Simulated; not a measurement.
# SiO2: the cost of one run

Computed with an electronic-structure code (DFT PBE+D3(BJ), scalar-relativistic, plane waves, PAW, unless a step names another level, unless a step's input says otherwise).

1 further run of the same task is left out (set aside as unsound or not needed).

**1. Starting point**

The structure is trigonal, space group P-3m1 (No. 164). Conventional cell: a = 2.687 Å, b = 2.687 Å, c = 4.600 Å, α = 90.00°, β = 90.00°, γ = 120.00°. Si (site symmetry -3m) is surrounded by 6 O at 1.80 Å. O (site symmetry 3m) has 3 Si at 1.80 Å as nearest neighbours.

Coordinates:

```xyz
3
Lattice="2.6865 0.0000 0.0000 -1.3433 2.3266 0.0000 0.0000 0.0000 4.6001" Properties=species:S:1:pos:R:3 pbc="T T T"
Si    0.0000    0.0000    0.0000
O     1.3433    0.7755    0.9156
O     0.0000    1.5511    3.6845
```

The cell was relaxed beforehand at this level, from a generated guess; it is a trial structure. At a tolerance of 0.02 Å it has space group P-3m1 (No. 164); it has 9.58 Å³/atom, an uncorrected energy of -2.54 eV/atom over the elements and, on its mesh, gap 6.15 eV.

**2. Level of theory: HSE06**

Contents of input.yaml:

```yaml
crystal:
  lattice:
    - [2.6865081862, 0.0, 0.0]
    - [-1.3432540931, 2.3265843367, 0.0]
    - [0.0, 0.0, 4.6000702685]
  atoms:
    - { symbol: Si, position: [0.0, 0.0, 0.0] }
    - { symbol: O, position: [0.6666666667, 0.3333333333, 0.1990387058] }
    - { symbol: O, position: [0.3333333333, 0.6666666667, 0.8009612942] }
basis:
  ecutwfc: 420
kpoints:
  mp_grid: { grid: [6, 6, 4] }
  band_path:
    path:
      - [[0.0, 0.0, 0.0], [0.5, 0.0, 0.0], [0.33333333, 0.33333333, 0.0], [0.0, 0.0, 0.0], [0.0, 0.0, 0.5], [0.5, 0.0, 0.5], [0.33333333, 0.33333333, 0.5], [0.0, 0.0, 0.5]]
      - [[0.5, 0.0, 0.5], [0.5, 0.0, 0.0]]
      - [[0.33333333, 0.33333333, 0.5], [0.33333333, 0.33333333, 0.0]]
    npoints: 4
hamiltonian:
  xc: hse06
scf:
  occupations: { method: gaussian, width: 0.02 }
output:
  forces: true
  stress: true
  eigenvalues: true
  populations: true
  dos: { projected: true, de: 0.02 }
  bader: false
  write_density: true
  write_potential: true
  elf: true
  volumetric_format: npy
```

On the command line:

```
$ dft run input.yaml --threads 1 --pin off --max-ram 2560MiB --backend cpu --events-out ev --progress --plain --runs-dir out
```

What time and memory should one allow on 1 thread of Intel Xeon 6975P-C (Granite Rapids), shared host?

About 69 s, with a peak of 0.7 GiB.
